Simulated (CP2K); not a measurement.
**RPA@PBE/x2c-SVPall (ZORA, density fitting, lebedev grid 302, minimax 1, ngrids 4, quadrature points 8) run of CH5As (methylarsine)**

What is the energy change on altering one bond length of CH5As (methylarsine) at RPA@PBE/x2c-SVPall (ZORA, density fitting, lebedev grid 302, minimax 1, ngrids 4, quadrature points 8)? 

The calculation is run with CP2K 2026.2.

## Step 1: The molecule

CH5As has 7 atoms, charge 0, and is taken as a singlet. SMILES: `C[AsH2]`. Geometry: a GFN2-xTB relaxation, a rough one for these elements and not checked as a minimum.

Bond lengths: C1–As2 1.974 Å, C1–H3 1.090 Å, C1–H4 1.090 Å, C1–H5 1.088 Å, As2–H6 1.502 Å, As2–H7 1.502 Å. Angles: C1–As2–H6 94.7°, C1–As2–H7 94.5°, As2–C1–H3 109.5°, As2–C1–H4 109.6°, As2–C1–H5 112.1°, H6–As2–H7 89.0°, H3–C1–H4 107.9°, H3–C1–H5 108.8°, H4–C1–H5 108.8°.

## Step 2: A single-point energy at RPA@PBE/x2c-SVPall (ZORA, density fitting, lebedev grid 302, minimax 1, ngrids 4, quadrature points 8)

File molecule.xyz:

```xyz
7

C     -0.060870    -0.735950    -0.241710
As     0.727230     0.821700     0.680220
H     -0.260160    -1.524810     0.483150
H      0.646760    -1.125080    -0.973890
H     -0.988780    -0.483770    -0.749840
H     -0.573390     1.285260     1.272490
H      0.509210     1.762650    -0.470420
```

File job.inp:

```
&GLOBAL
  PROJECT job
  RUN_TYPE ENERGY
  PRINT_LEVEL MEDIUM
&END GLOBAL

&FORCE_EVAL
  METHOD Quickstep
  &DFT
    BASIS_SET_FILE_NAME ./x2c_svpall.basis
    POTENTIAL_FILE_NAME POTENTIAL
    AUTO_BASIS RI_AUX LARGE
    SORT_BASIS EXP
    # Quickstep
    &QS
      METHOD GAPW
      EPS_DEFAULT 1.0E-10
    &END QS
    # real-space grids
    &MGRID
      CUTOFF 280
      REL_CUTOFF 60
      NGRIDS 4
    &END MGRID
    &POISSON
      PERIODIC NONE
      POISSON_SOLVER MULTIPOLE
    &END POISSON
    # self-consistent field
    &SCF
      SCF_GUESS ATOMIC
      EPS_SCF 5.0E-07
      MAX_SCF 150
      ADDED_MOS 3
      &DIAGONALIZATION
        ALGORITHM STANDARD
      &END DIAGONALIZATION
      &MIXING
        METHOD DIRECT_P_MIXING
        ALPHA 0.4
      &END MIXING
    &END SCF
    # exchange and correlation
    &XC
      &XC_FUNCTIONAL PBE
      &END XC_FUNCTIONAL
      # correlation from orbitals
      &WF_CORRELATION
        &RI_RPA
          QUADRATURE_POINTS 8
          MINIMAX_QUADRATURE T
          # exact exchange
          &HF
            FRACTION 1
            &SCREENING
              EPS_SCHWARZ 1.0E-09
            &END SCREENING
            &MEMORY
              MAX_MEMORY 1050
            &END MEMORY
          &END HF
        &END RI_RPA
        MEMORY 900
        &INTEGRALS
          ERI_METHOD OS
        &END INTEGRALS
        &LOW_SCALING
        &END LOW_SCALING
      &END WF_CORRELATION
    &END XC
    &RELATIVISTIC
      METHOD ZORA
      ZORA_TYPE MP
      TRANSFORMATION ATOM
      POTENTIAL FULL
    &END RELATIVISTIC
    # extra output
    &PRINT
      &MOMENTS
        PERIODIC F
        REFERENCE COM
        MAX_MOMENT 1
      &END MOMENTS
      &MO ON
        ENERGIES T
        OCCUPATION_NUMBERS T
        NDIGITS 6
        &EACH
          QS_SCF 0
        &END EACH
        ADD_LAST NUMERIC
      &END MO
      &HIRSHFELD OFF
      &END HIRSHFELD
    &END PRINT
  &END DFT
  # atoms, cell and kinds
  &SUBSYS
    # vacuum box
    &CELL
      ABC 8.7 10.3 9.2
      PERIODIC NONE
    &END CELL
    &TOPOLOGY
      COORD_FILE_NAME molecule.xyz
      COORD_FILE_FORMAT XYZ
      &CENTER_COORDINATES
      &END CENTER_COORDINATES
    &END TOPOLOGY
    &KIND C
      BASIS_SET x2c-SVPall
      POTENTIAL ALL
      LEBEDEV_GRID 302
      RADIAL_GRID 150
    &END KIND
    &KIND As
      BASIS_SET x2c-SVPall
      POTENTIAL ALL
      LEBEDEV_GRID 302
      RADIAL_GRID 150
    &END KIND
    &KIND H
      BASIS_SET x2c-SVPall
      POTENTIAL ALL
      LEBEDEV_GRID 302
      RADIAL_GRID 150
    &END KIND
  &END SUBSYS
&END FORCE_EVAL
```

Launch:

```
OMP_NUM_THREADS=1 cp2k.psmp job.inp > job.out
```

What it wrote:

```text
CP2K| version string:                                       CP2K version 2026.2
[...]
 GLOBAL| Method name                                                        CP2K
[...]
 GLOBAL| Run type                                                         ENERGY
[...]
 DFT| Spin restricted Kohn-Sham (RKS) calculation                            RKS
 DFT| Multiplicity                                                             1
[...]
 DFT| Charge                                                                   0
[...]
 FUNCTIONAL| PBE:
 QS| Method:                                                                GAPW
[...]
 QS| Density cutoff [a.u.]:                                                140.0
[...]
 QS| Relative density cutoff [a.u.]:                                        30.0
[...]
                             - Atoms:                                          7
[...]
                             - Spherical basis functions:                     71
[...]
 Number of electrons:                                                         44
[...]
     1 P_Mix/Diag. 0.40E+00    1.0     0.45397511     -2320.8523961699 -2.32E+03
[...]
    13 DIIS/Diag.  0.33E-06    1.0     0.00000028     -2320.7192653421 -4.09E-12
  *** SCF run converged in    13 steps ***
[...]
  Overlap energy of the core charge distribution:               0.00001090385492
  Self energy of the core charge distribution:               -626.93670918600071
  Core Hamiltonian energy:                                  -1867.01472538374628
  Hartree energy:                                             135.93360368249293
  Exchange-correlation energy:                                -18.34786438185644
[...]
                     Mulliken Population Analysis
 #  Atom  Element  Kind  Atomic population                           Net charge
       1     C        1          6.228958                             -0.228958
       2     As       2         32.862026                              0.137974
       3     H        3          0.940722                              0.059278
       4     H        3          0.940460                              0.059540
       5     H        3          0.936439                              0.063561
       6     H        3          1.044849                             -0.044849
       7     H        3          1.046546                             -0.046546
 # Total charge                             44.000000                  0.000000
[...]
  Dipole moment [Debye]
    X= -0.5217477E+00 Y= -0.4982745E+00 Z= -0.4504976E+00  Total=      0.8505564
[...]
 ENERGY| Total FORCE_EVAL ( QS ) energy [hartree]          -2319.674463791026938
[...]
```

Wall time 34 s (1 thread of Arm Neoverse V2, shared host); peak memory 0.64 GiB.

## Step 3: The distorted shape at the same level

File molecule.xyz:

```xyz
7

C      0.719518    -1.014092    -0.597079
As     1.507618     0.543558     0.324851
H      0.520228    -1.802952     0.127781
H      1.427148    -1.403222    -1.329259
H     -0.208392    -0.761912    -1.105209
H     -0.573390     1.285260     1.272490
H      1.289598     1.484508    -0.825789
```

File calc.inp:

```
&GLOBAL
  PROJECT_NAME calc
  RUN_TYPE ENERGY
  PRINT_LEVEL MEDIUM
&END GLOBAL

&FORCE_EVAL
  METHOD QS
  &DFT
    BASIS_SET_FILE_NAME ./x2c_svpall.basis
    POTENTIAL_FILE_NAME POTENTIAL
    AUTO_BASIS RI_AUX LARGE
    SORT_BASIS EXP
    CHARGE 0
    MULTIPLICITY 1
    &QS
      METHOD GAPW
      EPS_DEFAULT 1.0E-10
    &END QS
    &MGRID
      CUTOFF 280
      REL_CUTOFF 60
      NGRIDS 4
    &END MGRID
    &POISSON
      PERIODIC NONE
      POISSON_SOLVER MULTIPOLE
    &END POISSON
    &SCF
      SCF_GUESS ATOMIC
      EPS_SCF 5.0E-07
      MAX_SCF 150
      ADDED_MOS 3
      &DIAGONALIZATION
        ALGORITHM STANDARD
      &END DIAGONALIZATION
      &MIXING
        METHOD DIRECT_P_MIXING
        ALPHA 0.4
      &END MIXING
    &END SCF
    &XC
      &XC_FUNCTIONAL PBE
      &END XC_FUNCTIONAL
      &WF_CORRELATION
        &RI_RPA
          QUADRATURE_POINTS 8
          MINIMAX_QUADRATURE T
          &HF
            FRACTION 1
            &SCREENING
              EPS_SCHWARZ 1.0E-09
              SCREEN_ON_INITIAL_P F
            &END SCREENING
            &INTERACTION_POTENTIAL
              POTENTIAL_TYPE COULOMB
            &END INTERACTION_POTENTIAL
            &MEMORY
              MAX_MEMORY 1050
            &END MEMORY
          &END HF
        &END RI_RPA
        MEMORY 900
        &INTEGRALS
          ERI_METHOD OS
        &END INTEGRALS
        &LOW_SCALING
        &END LOW_SCALING
      &END WF_CORRELATION
    &END XC
    &RELATIVISTIC
      METHOD ZORA
      ZORA_TYPE MP
      TRANSFORMATION ATOM
      POTENTIAL FULL
    &END RELATIVISTIC
    &PRINT
      &MOMENTS
        PERIODIC F
        REFERENCE COM
        MAX_MOMENT 1
      &END MOMENTS
      &MO ON
        ENERGIES T
        OCCUPATION_NUMBERS T
        NDIGITS 6
        &EACH
          QS_SCF 0
        &END EACH
        ADD_LAST NUMERIC
      &END MO
      &HIRSHFELD OFF
      &END HIRSHFELD
    &END PRINT
  &END DFT
  &SUBSYS
    &CELL
      ABC [angstrom] 9.1 10.3 9.6
      PERIODIC NONE
    &END CELL
    &TOPOLOGY
      COORD_FILE_NAME molecule.xyz
      COORD_FILE_FORMAT XYZ
      &CENTER_COORDINATES
      &END CENTER_COORDINATES
    &END TOPOLOGY
    &KIND C
      BASIS_SET x2c-SVPall
      POTENTIAL ALL
      LEBEDEV_GRID 302
      RADIAL_GRID 150
    &END KIND
    &KIND As
      BASIS_SET x2c-SVPall
      POTENTIAL ALL
      LEBEDEV_GRID 302
      RADIAL_GRID 150
    &END KIND
    &KIND H
      BASIS_SET x2c-SVPall
      POTENTIAL ALL
      LEBEDEV_GRID 302
      RADIAL_GRID 150
    &END KIND
  &END SUBSYS
&END FORCE_EVAL
```

Launch:

```
OMP_NUM_THREADS=1 cp2k.psmp -i calc.inp -o calc.out
```

What it wrote:

```text
CP2K| version string:                                       CP2K version 2026.2
[...]
 GLOBAL| Method name                                                        CP2K
[...]
 GLOBAL| Run type                                                         ENERGY
[...]
 DFT| Spin restricted Kohn-Sham (RKS) calculation                            RKS
 DFT| Multiplicity                                                             1
[...]
 DFT| Charge                                                                   0
[...]
 FUNCTIONAL| PBE:
 QS| Method:                                                                GAPW
[...]
 QS| Density cutoff [a.u.]:                                                140.0
[...]
 QS| Relative density cutoff [a.u.]:                                        30.0
[...]
                             - Atoms:                                          7
[...]
                             - Spherical basis functions:                     71
[...]
 Number of electrons:                                                         44
[...]
     1 P_Mix/Diag. 0.40E+00    1.0     0.44379199     -2320.6739483239 -2.32E+03
[...]
    15 DIIS/Diag.  0.46E-06    1.0     0.00000035     -2320.6459323045  1.36E-12
  *** SCF run converged in    15 steps ***
[...]
  Overlap energy of the core charge distribution:               0.00000687216562
  Self energy of the core charge distribution:               -626.93670918600071
  Core Hamiltonian energy:                                  -1867.21092023546476
  Hartree energy:                                             136.10755629913072
  Exchange-correlation energy:                                -18.23959761120091
[...]
                     Mulliken Population Analysis
 #  Atom  Element  Kind  Atomic population                           Net charge
       1     C        1          6.231681                             -0.231681
       2     As       2         32.838657                              0.161343
       3     H        3          0.931002                              0.068998
       4     H        3          0.935704                              0.064296
       5     H        3          0.921311                              0.078689
       6     H        3          1.110687                             -0.110687
       7     H        3          1.030957                             -0.030957
 # Total charge                             44.000000                  0.000000
[...]
  Dipole moment [Debye]
    X=  0.7052138E+00 Y= -0.1083362E+01 Z= -0.1238239E+01  Total=      1.7900379
[...]
 ENERGY| Total FORCE_EVAL ( QS ) energy [hartree]          -2319.594519418950767
[...]
```

Run time: 37 s. Hardware: 1 thread of Arm Neoverse V2, shared host; peak memory 0.67 GiB.

## Step 4: What came out

Level: RPA@PBE/x2c-SVPall (ZORA, density fitting, lebedev grid 302, minimax 1, ngrids 4, quadrature points 8).

| quantity | value |
| --- | --- |
| first shape: total energy | -2319.67446 Eh |
| first shape: dipole moment (of the density that the program reports) | 0.85 D |
| first shape: HOMO energy (PBE Kohn–Sham orbitals) | -6.14 eV |
| first shape: LUMO energy (PBE Kohn–Sham orbitals) | 0.07 eV |
| first shape: HOMO–LUMO gap (PBE Kohn–Sham orbitals) | 6.22 eV |
| first shape: RPA correlation energy | -691.6 mEh |
| distorted shape: total energy | -2319.59452 Eh |
| distorted shape: dipole moment (of the density that the program reports) | 1.79 D |
| distorted shape: HOMO energy (PBE Kohn–Sham orbitals) | -6.09 eV |
| distorted shape: LUMO energy (PBE Kohn–Sham orbitals) | -3.02 eV |
| distorted shape: HOMO–LUMO gap (PBE Kohn–Sham orbitals) | 3.08 eV |
| distorted shape: RPA correlation energy | -713.2 mEh |
| energy change with the As2–H6 bond stretched from 1.502 to 2.404 Å | 2.175 eV |

One bond (distorted shape) is far stretched, which a spin-restricted single reference describes badly; a broken-symmetry solution may lie lower. With the As2–H6 bond stretched from 1.502 to 2.404 Å the energy rises by 2.18 eV (210 kJ/mol). The first shape isn't relaxed at this level, so the change isn't measured from a minimum. A restricted reference can't describe the breaking bond well at this length. Mulliken charges (distorted shape) run from -0.23 on C1 to +0.16 on As2; they depend strongly on the basis.
